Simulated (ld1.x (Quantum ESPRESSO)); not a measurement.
# Pseudopotential generation for Ti: TM, LDA (PW92), part 2 of 2

Aim: build the potential from the settings below, then test how well it stands in for the atom: other configurations, scattering, ghost states and the plane-wave cutoff that it needs.

ld1.x (Quantum ESPRESSO) 7.5; LDA (PW92), scalar-relativistic. The steps go on from the part before.

## (3) Transferability test

Contents of Ti.test.in:

```
 &input
   title='Ti', zed=22., rel=1, dft='PW', iswitch=2,
   config='[Ar] 3d2 4s2 4p0'
 /
 &test
   file_pseudo='Ti.UPF', nconf=10,
   configts(1)='3d2 4s2 4p0',
   configts(2)='3d2 4s1 4p0',
   configts(3)='3d2 4s0 4p0',
   configts(4)='3d1 4s0 4p0',
   configts(5)='3d1 4s2 4p0',
   configts(6)='3d2.5 4s1.5 4p0',
   configts(7)='3d2 4s0 4p2',
   configts(8)='3d2 4s1.5 4p0',
   configts(9)='3d2 4s2 4p0', lsdts(9)=1,
   configts(10)='3d2 4s1 4p0', lsdts(10)=1
 /
```

Command:

```
ld1.x < Ti.test.in > Ti.test.out
```

Ti.test.out, the pseudopotential blocks, each with the warnings that came before it:

```text
     ---------------------- Testing the pseudopotential ----------------------

     Ti
     scalar relativistic calculation

     atomic number is 22.00   valence charge is  4.00
     dft =PW   lsd =0 sic =0 latt =0  beta=0.20 tr2=1.0E-14
     mesh =1177 r(mesh) = 100.37945 xmin = -7.00 dx = 0.01250

     n l     nl             e AE (Ry)        e PS (Ry)    De AE-PS (Ry)
     3 2     3D   1( 2.00)       -0.32811       -0.32811        0.00000
     1 0     4S   1( 2.00)       -0.33764       -0.33764        0.00000
     2 1     4P   1( 0.00)       -0.11286       -0.11286       -0.00000

     eps = 5.5E-15  iter = 18

     Etot =   -1703.448967 Ry,    -851.724484 Ha,  -23176.603900 eV
     Etotps =   -22.383095 Ry,     -11.191548 Ha,    -304.537528 eV

     Ekin =      13.015973 Ry,       6.507986 Ha,     177.091330 eV
     Encl =     -22.960423 Ry,     -11.480212 Ha,    -312.392475 eV
     Ehrt =       5.878502 Ry,       2.939251 Ha,      79.981098 eV
     Ecxc =     -18.974401 Ry,      -9.487200 Ha,    -258.159874 eV
     (Ecc =     -15.443958 Ry,      -7.721979 Ha,    -210.125752 eV)
     Epseu=       0.657254 Ry,       0.328627 Ha,       8.942393 eV

     ---------------------- End of pseudopotential test ----------------------

     ---------------------- Testing the pseudopotential ----------------------

     Ti
     scalar relativistic calculation

     atomic number is 22.00   valence charge is  4.00
     dft =PW   lsd =0 sic =0 latt =0  beta=0.20 tr2=1.0E-14
     mesh =1177 r(mesh) = 100.37945 xmin = -7.00 dx = 0.01250

     n l     nl             e AE (Ry)        e PS (Ry)    De AE-PS (Ry)
     3 2     3D   1( 2.00)       -0.85563       -0.85139       -0.00424
     1 0     4S   1( 1.00)       -0.77863       -0.77927        0.00064
     2 1     4P   1( 0.00)       -0.49773       -0.49826        0.00054

     eps = 9.7E-15  iter = 25

     Etot =   -1702.895596 Ry,    -851.447798 Ha,  -23169.074903 eV
     Etotps =   -21.829465 Ry,     -10.914732 Ha,    -297.004998 eV
     dEtot_ae =       0.553371 Ry
     dEtot_ps =       0.553631 Ry,   Delta E=      -0.000260 Ry

     Ekin =      13.388266 Ry,       6.694133 Ha,     182.156632 eV
     Encl =     -21.073028 Ry,     -10.536514 Ha,    -286.713152 eV
     Ehrt =       4.076770 Ry,       2.038385 Ha,      55.467276 eV
     Ecxc =     -18.662538 Ry,      -9.331269 Ha,    -253.916767 eV
     (Ecc =     -15.443958 Ry,      -7.721979 Ha,    -210.125752 eV)
     Epseu=       0.441066 Ry,       0.220533 Ha,       6.001013 eV

     ---------------------- End of pseudopotential test ----------------------

     Warning: n=2, l=1 expected 0 nodes, found 1
     ---------------------- Testing the pseudopotential ----------------------

     Ti
     scalar relativistic calculation

     atomic number is 22.00   valence charge is  4.00
     dft =PW   lsd =0 sic =0 latt =0  beta=0.20 tr2=1.0E-14
     mesh =1177 r(mesh) = 100.37945 xmin = -7.00 dx = 0.01250

     n l     nl             e AE (Ry)        e PS (Ry)    De AE-PS (Ry)
     3 2     3D   1( 2.00)       -1.46463       -1.45979       -0.00484
     1 0     4S   1( 0.00)       -1.24427       -1.25048        0.00620  !
     2 1     4P   1( 0.00)       -0.90710       -0.90710        0.00000

     eps = 2.1E-17  iter = 10

     Etot =   -1701.881808 Ry,    -850.940904 Ha,  -23155.281614 eV
     Etotps =   -20.813220 Ry,     -10.406610 Ha,    -283.178284 eV
     dEtot_ae =       1.567159 Ry
     dEtot_ps =       1.569875 Ry,   Delta E=      -0.002716 Ry

     Ekin =      13.845624 Ry,       6.922812 Ha,     188.379308 eV
     Encl =     -18.859478 Ry,      -9.429739 Ha,    -256.596269 eV
     Ehrt =       2.538559 Ry,       1.269279 Ha,      34.538853 eV
     Ecxc =     -18.337925 Ry,      -9.168962 Ha,    -249.500176 eV
     (Ecc =     -15.443958 Ry,      -7.721979 Ha,    -210.125752 eV)

     ---------------------- End of pseudopotential test ----------------------

     Warning: n=1, l=0 expected 0 nodes, found 1
     ---------------------- Testing the pseudopotential ----------------------

     Ti
     scalar relativistic calculation

     atomic number is 22.00   valence charge is  4.00
     dft =PW   lsd =0 sic =0 latt =0  beta=0.20 tr2=1.0E-14
     mesh =1177 r(mesh) = 100.37945 xmin = -7.00 dx = 0.01250

     n l     nl             e AE (Ry)        e PS (Ry)    De AE-PS (Ry)
     3 2     3D   1( 1.00)       -2.56794       -2.64570        0.07776  !
     1 0     4S   1( 0.00)       -1.93307       -1.93307        0.00000
     2 1     4P   1( 0.00)       -1.52050       -1.52050        0.00000

     eps = 8.3E-15  iter =  8

     Etot =   -1699.883134 Ry,    -849.941567 Ha,  -23128.088273 eV
     Etotps =   -18.783504 Ry,      -9.391752 Ha,    -255.562587 eV
     dEtot_ae =       3.565833 Ry
     dEtot_ps =       3.599592 Ry,   Delta E=      -0.033759 Ry

     Ekin =       8.217248 Ry,       4.108624 Ha,     111.801357 eV
     Encl =     -10.674148 Ry,      -5.337074 Ha,    -145.229182 eV
     Ehrt =       0.718665 Ry,       0.359333 Ha,       9.777938 eV
     Ecxc =     -17.045269 Ry,      -8.522635 Ha,    -231.912700 eV
     (Ecc =     -15.443958 Ry,      -7.721979 Ha,    -210.125752 eV)

     ---------------------- End of pseudopotential test ----------------------

     BEWARE! Errors in PS-KS equations
     Warning: n=3, l=2 expected 0 nodes, found 1
     ---------------------- Testing the pseudopotential ----------------------

     Ti
     scalar relativistic calculation

     atomic number is 22.00   valence charge is  4.00
     dft =PW   lsd =0 sic =0 latt =0  beta=0.20 tr2=1.0E-14
     mesh =1177 r(mesh) = 100.37945 xmin = -7.00 dx = 0.01250

     n l     nl             e AE (Ry)        e PS (Ry)    De AE-PS (Ry)
     3 2     3D   1( 1.00)       -1.18556       -1.61082        0.42526  !
     1 0     4S   1( 2.00)       -0.88994       -0.93369        0.04375  !
     2 1     4P   1( 0.00)       -0.57683       -0.57683        0.00000

     eps = 6.3E-15  iter = 20

     Etot =   -1702.715235 Ry,    -851.357618 Ha,  -23166.620965 eV
     Etotps =   -18.922163 Ry,      -9.461081 Ha,    -257.449142 eV
     dEtot_ae =       0.733732 Ry
     dEtot_ps =       3.460933 Ry,   Delta E=      -2.727200 Ry

     Ekin =      -3.478205 Ry,      -1.739102 Ha,     -47.323390 eV
     Encl =       0.000000 Ry,       0.000000 Ha,       0.000000 eV
     Ehrt =       0.000000 Ry,       0.000000 Ha,       0.000000 eV
     Ecxc =     -15.443958 Ry,      -7.721979 Ha,    -210.125752 eV
     (Ecc =     -15.443958 Ry,      -7.721979 Ha,    -210.125752 eV)

     ---------------------- End of pseudopotential test ----------------------

     ---------------------- Testing the pseudopotential ----------------------

     Ti
     scalar relativistic calculation

     atomic number is 22.00   valence charge is  4.00
     dft =PW   lsd =0 sic =0 latt =0  beta=0.20 tr2=1.0E-14
     mesh =1177 r(mesh) = 100.37945 xmin = -7.00 dx = 0.01250

     n l     nl             e AE (Ry)        e PS (Ry)    De AE-PS (Ry)
     3 2     3D   1( 2.50)       -0.22619       -0.21786       -0.00833  !
     1 0     4S   1( 1.50)       -0.30729       -0.31017        0.00288
     2 1     4P   1( 0.00)       -0.09773       -0.09985        0.00212

     eps = 3.9E-15  iter = 10

     Etot =   -1703.425429 Ry,    -851.712715 Ha,  -23176.283648 eV
     Etotps =   -22.356315 Ry,     -11.178157 Ha,    -304.173158 eV
     dEtot_ae =       0.023538 Ry
     dEtot_ps =       0.026781 Ry,   Delta E=      -0.003243 Ry

     Ekin =      14.557204 Ry,       7.278602 Ha,     198.060849 eV
     Encl =     -24.320986 Ry,     -12.160493 Ha,    -330.903873 eV
     Ehrt =       6.167877 Ry,       3.083938 Ha,      83.918238 eV
     Ecxc =     -19.191427 Ry,      -9.595714 Ha,    -261.112670 eV
     (Ecc =     -15.443958 Ry,      -7.721979 Ha,    -210.125752 eV)
     Epseu=       0.431018 Ry,       0.215509 Ha,       5.864298 eV

     ---------------------- End of pseudopotential test ----------------------

     ---------------------- Testing the pseudopotential ----------------------

     Ti
     scalar relativistic calculation

     atomic number is 22.00   valence charge is  4.00
     dft =PW   lsd =0 sic =0 latt =0  beta=0.20 tr2=1.0E-14
     mesh =1177 r(mesh) = 100.37945 xmin = -7.00 dx = 0.01250

     n l     nl             e AE (Ry)        e PS (Ry)    De AE-PS (Ry)
     3 2     3D   1( 2.00)       -0.50030       -0.50182        0.00152
     1 0     4S   1( 0.00)       -0.44283       -0.44335        0.00052
     2 1     4P   1( 2.00)       -0.19487       -0.19475       -0.00013

     eps = 8.6E-15  iter = 20

     Etot =   -1702.976360 Ry,    -851.488180 Ha,  -23170.173755 eV
     Etotps =   -21.909930 Ry,     -10.954965 Ha,    -298.099777 eV
     dEtot_ae =       0.472607 Ry
     dEtot_ps =       0.473166 Ry,   Delta E=      -0.000559 Ry

     Ekin =      13.734949 Ry,       6.867475 Ha,     186.873505 eV
     Encl =     -22.405889 Ry,     -11.202944 Ha,    -304.847645 eV
     Ehrt =       5.311284 Ry,       2.655642 Ha,      72.263695 eV
     Ecxc =     -18.834586 Ry,      -9.417293 Ha,    -256.257602 eV
     (Ecc =     -15.443958 Ry,      -7.721979 Ha,    -210.125752 eV)
     Epseu=       0.284313 Ry,       0.142156 Ha,       3.868270 eV

     ---------------------- End of pseudopotential test ----------------------

     ---------------------- Testing the pseudopotential ----------------------

     Ti
     scalar relativistic calculation

     atomic number is 22.00   valence charge is  4.00
     dft =PW   lsd =0 sic =0 latt =0  beta=0.20 tr2=1.0E-14
     mesh =1177 r(mesh) = 100.37945 xmin = -7.00 dx = 0.01250

     n l     nl             e AE (Ry)        e PS (Ry)    De AE-PS (Ry)
     3 2     3D   1( 2.00)       -0.57974       -0.57761       -0.00213
     1 0     4S   1( 1.50)       -0.55105       -0.55122        0.00017
     2 1     4P   1( 0.00)       -0.29702       -0.29715        0.00014

     eps = 1.4E-15  iter = 14

     Etot =   -1703.227504 Ry,    -851.613752 Ha,  -23173.590740 eV
     Etotps =   -22.161581 Ry,     -11.080790 Ha,    -301.523666 eV
     dEtot_ae =       0.221463 Ry
     dEtot_ps =       0.221515 Ry,   Delta E=      -0.000052 Ry

     Ekin =      13.197219 Ry,       6.598610 Ha,     179.557315 eV
     Encl =     -22.063913 Ry,     -11.031956 Ha,    -300.194825 eV
     Ehrt =       4.957686 Ry,       2.478843 Ha,      67.452751 eV
     Ecxc =     -18.823421 Ry,      -9.411710 Ha,    -256.105684 eV
     (Ecc =     -15.443958 Ry,      -7.721979 Ha,    -210.125752 eV)
     Epseu=       0.570848 Ry,       0.285424 Ha,       7.766777 eV

     ---------------------- End of pseudopotential test ----------------------

     ---------------------- Testing the pseudopotential ----------------------

     Ti
     scalar relativistic calculation

     atomic number is 22.00   valence charge is  4.00
     dft =PW   lsd =1 sic =0 latt =0  beta=0.20 tr2=1.0E-14
     mesh =1177 r(mesh) = 100.37945 xmin = -7.00 dx = 0.01250

     n l     nl             e AE (Ry)        e PS (Ry)    De AE-PS (Ry)
     3 2     3D   1( 2.00)       -0.36724       -0.36677       -0.00046
     1 0     4S   1( 1.00)       -0.35297       -0.35311        0.00014
     2 1     4P   1( 0.00)       -0.12020       -0.12026        0.00006
     3 2     3D   2( 0.00)       -0.26406       -0.26120       -0.00286
     1 0     4S   2( 1.00)       -0.31634       -0.31640        0.00006
     2 1     4P   2( 0.00)       -0.10366       -0.10384        0.00019

     eps = 5.7E-15  iter = 16

     Etot =   -1703.500686 Ry,    -851.750343 Ha,  -23177.307573 eV
     Etotps =   -22.436062 Ry,     -11.218031 Ha,    -305.258171 eV
     dEtot_ae =      -0.051719 Ry
     dEtot_ps =      -0.052966 Ry,   Delta E=       0.001247 Ry

     Ekin =      13.204842 Ry,       6.602421 Ha,     179.661032 eV
     Encl =     -23.136878 Ry,     -11.568439 Ha,    -314.793262 eV
     Ehrt =       5.904744 Ry,       2.952372 Ha,      80.338128 eV
     Ecxc =     -19.054374 Ry,      -9.527187 Ha,    -259.247968 eV
     (Ecc =     -15.443958 Ry,      -7.721979 Ha,    -210.125752 eV)
     Epseu=       0.645605 Ry,       0.322802 Ha,       8.783899 eV

     ---------------------- End of pseudopotential test ----------------------

     ---------------------- Testing the pseudopotential ----------------------

     Ti
     scalar relativistic calculation

     atomic number is 22.00   valence charge is  4.00
     dft =PW   lsd =1 sic =0 latt =0  beta=0.20 tr2=1.0E-14
     mesh =1177 r(mesh) = 100.37945 xmin = -7.00 dx = 0.01250

     n l     nl             e AE (Ry)        e PS (Ry)    De AE-PS (Ry)
     3 2     3D   1( 2.00)       -0.90454       -0.90134       -0.00320
     1 0     4S   1( 1.00)       -0.81772       -0.81835        0.00063
     2 1     4P   1( 0.00)       -0.52685       -0.52748        0.00063
     3 2     3D   2( 0.00)       -0.76804       -0.76207       -0.00596  !
     1 0     4S   2( 0.00)       -0.69665       -0.69735        0.00070
     2 1     4P   2( 0.00)       -0.43187       -0.43239        0.00053

     eps = 5.5E-16  iter = 12

     Etot =   -1702.990897 Ry,    -851.495448 Ha,  -23170.371534 eV
     Etotps =   -21.926212 Ry,     -10.963106 Ha,    -298.321318 eV
     dEtot_ae =       0.458070 Ry
     dEtot_ps =       0.456883 Ry,   Delta E=       0.001187 Ry

     Ekin =      13.438236 Ry,       6.719118 Ha,     182.836513 eV
     Encl =     -21.158756 Ry,     -10.579378 Ha,    -287.879542 eV
     Ehrt =       4.108825 Ry,       2.054412 Ha,      55.903411 eV
     Ecxc =     -18.777062 Ry,      -9.388531 Ha,    -255.474947 eV
     (Ecc =     -15.443958 Ry,      -7.721979 Ha,    -210.125752 eV)
     Epseu=       0.462545 Ry,       0.231273 Ha,       6.293247 eV

     ---------------------- End of pseudopotential test ----------------------
```

1 test gave no usable energy difference (3d1 4s2 4p0).

Excitation and ionisation energies from 3d2 4s2 4p0, with the error of the potential. Spin-polarised rows fill open shells by Hund's rule and count from the unpolarised reference. A star marks tests that logged a warning.

```tsv
valence configuration	charge	ΔE all-electron (eV)	error AE − PS (meV)
3d2 4s1 4p0	+1	7.529	-3.5
3d2 4s0 4p0 *	+2	21.322	-37
3d1 4s0 4p0 *	+3	48.516	-459
3d2.5 4s1.5 4p0	0	0.320	-44
3d2 4s0 4p2	0	6.430	-7.6
3d2 4s1.5 4p0	+0.5	3.013	-0.7
3d2 4s2 4p0 (spin-polarised)	0	-0.704	+17
3d2 4s1 4p0 (spin-polarised)	+1	6.232	+16
```

## (4) Scattering by logarithmic derivatives

Taken from the files of the generation run. The phase is arctan(r·u′/u) with u = r·R, unwrapped, with energies in Ry. A pole is an energy at which the radial function vanishes at the test radius. The pseudo phase is shifted by a multiple of π to meet the all-electron one at the reference energy. Levels narrower than the energy grid can be missing from the poles. The last column is the largest difference on the grid between −1 and +1 Ry.

```tsv
channel	radius (bohr)	reference (Ry)	poles AE	poles PS	window around the reference with phases within 0.05 rad (Ry)	largest difference near zero (rad)
s	3.21	-0.34	0.87	0.76, 2.75	below 1.1	0.031
p	3.21	-0.11	1.58	1.42	below 1.9	0.020
d	3.21	-0.33	-0.20, 2.81	-0.20, 2.96	below 0.9	0.052
```

Phases (rad) along the scan:

```csv
E (Ry),d AE,d PS,p AE,p PS
-2.00,1.349,1.350,1.332,1.326
-1.52,1.315,1.315,1.287,1.282
-1.04,1.250,1.250,1.209,1.206
-0.56,0.979,0.980,1.037,1.035
-0.08,-1.722,-1.721,0.402,0.401
0.40,-1.992,-1.985,-0.991,-1.006
0.88,-2.563,-2.511,-1.391,-1.411
1.36,-4.016,-3.939,-1.530,-1.558
1.84,-4.479,-4.449,-1.611,-1.658
2.32,-4.629,-4.608,-1.680,-1.776
2.80,-4.712,-4.691,-1.763,-2.064
3.28,-4.776,-4.751,-1.910,-3.647
3.76,-4.846,-4.808,-2.382,-4.417
4.24,-4.954,-4.878,-3.884,-4.575
4.72,-5.241,-5.000,-4.396,-4.647
```

## (5) Cutoff and ghost test in a Bessel basis

A separate test, outside the generator: the pseudo-atom's Hamiltonian at the reference potential is diagonalised in spherical Bessel functions j_l(qr) that vanish at 20 bohr, with q² up to the cutoff.

All-electron valence levels (Ry): 4s -0.3376, 4p -0.1129, 3d -0.3281. The lowest levels of each channel (Ry) by cutoff; the last column sums, over occupied levels, occupation times the distance from the level at 400 Ry. A positive value at high cutoff is not a bound level.

```csv
cutoff (Ry),s #1,s #2,p #1,p #2,d #1,f #1,Σ f·Δε (mRy)
8,-4.6790,-0.3352,-0.1129,0.0451,0.0347,0.1060,730.6
15,-8.6900,-0.3375,-1.2998,-0.1128,0.0272,0.1060,711.0
30,-11.1800,-0.3376,-3.7578,-0.1129,-0.0624,0.1060,531.3
45,-11.6270,-0.3376,-4.4582,-0.1129,-0.2493,0.1060,157.7
70,-11.6741,-0.3376,-4.5955,-0.1129,-0.3263,0.1060,3.6
80,-11.6744,-0.3376,-4.5977,-0.1129,-0.3277,0.1060,0.8
100,-11.6759,-0.3376,-4.5980,-0.1129,-0.3280,0.1060,0.2
400,-11.6767,-0.3376,-4.5988,-0.1129,-0.3281,0.1060,0.0
```

The sum stays within 10 mRy from 70 Ry and within 1 mRy from 80 Ry. The sum leaves out empty levels, which can need more. Ghost test: ghost states, bound below the all-electron valence or empty levels of the same l: s at -158.9 eV, p at -62.6 eV.

## (6) Summary of results

The summary covers parts 1 to 2.

| quantity | value |
| --- | --- |
| cutoffs for 10 and 1 mRy, occupied levels | 70 Ry and 80 Ry |
| bound ghosts | s at -158.87 eV, p at -62.57 eV |
| largest test error (AE − PS), unpolarised tests | -459 meV, for 3d1 4s0 4p0 (one of 3 tests with a warning) (1 test unsolved) |
| largest phase difference near zero energy, channels read | 0.052 rad |

It has a bound ghost (s, p), a state that the atom doesn't have, and that rules the file out. The worst unpolarised test, 3d1 4s0 4p0, is off by 459 meV on 48.5 eV; by total energies transferability rates as poor. That test lies far up in energy; among those under 40 eV, nearer to bonding, the largest error is 44 meV. Of the tests 1 gave no usable energy difference, which is a warning in itself. The potential is of middling hardness: the looser tolerance needs 70 Ry. The slowest occupied level is 3d: taken alone it needs 80 Ry to come within 1 mRy, against 12 Ry for 4s. Of the channels read, d scatters worst near zero energy, by up to 0.05 rad. These are tests on the free atom; a crystal test is still owed.

Cost: the calculation behind this took 1.5 s of wall time on one thread of Arm Neoverse V2. The machine was shared with other jobs.
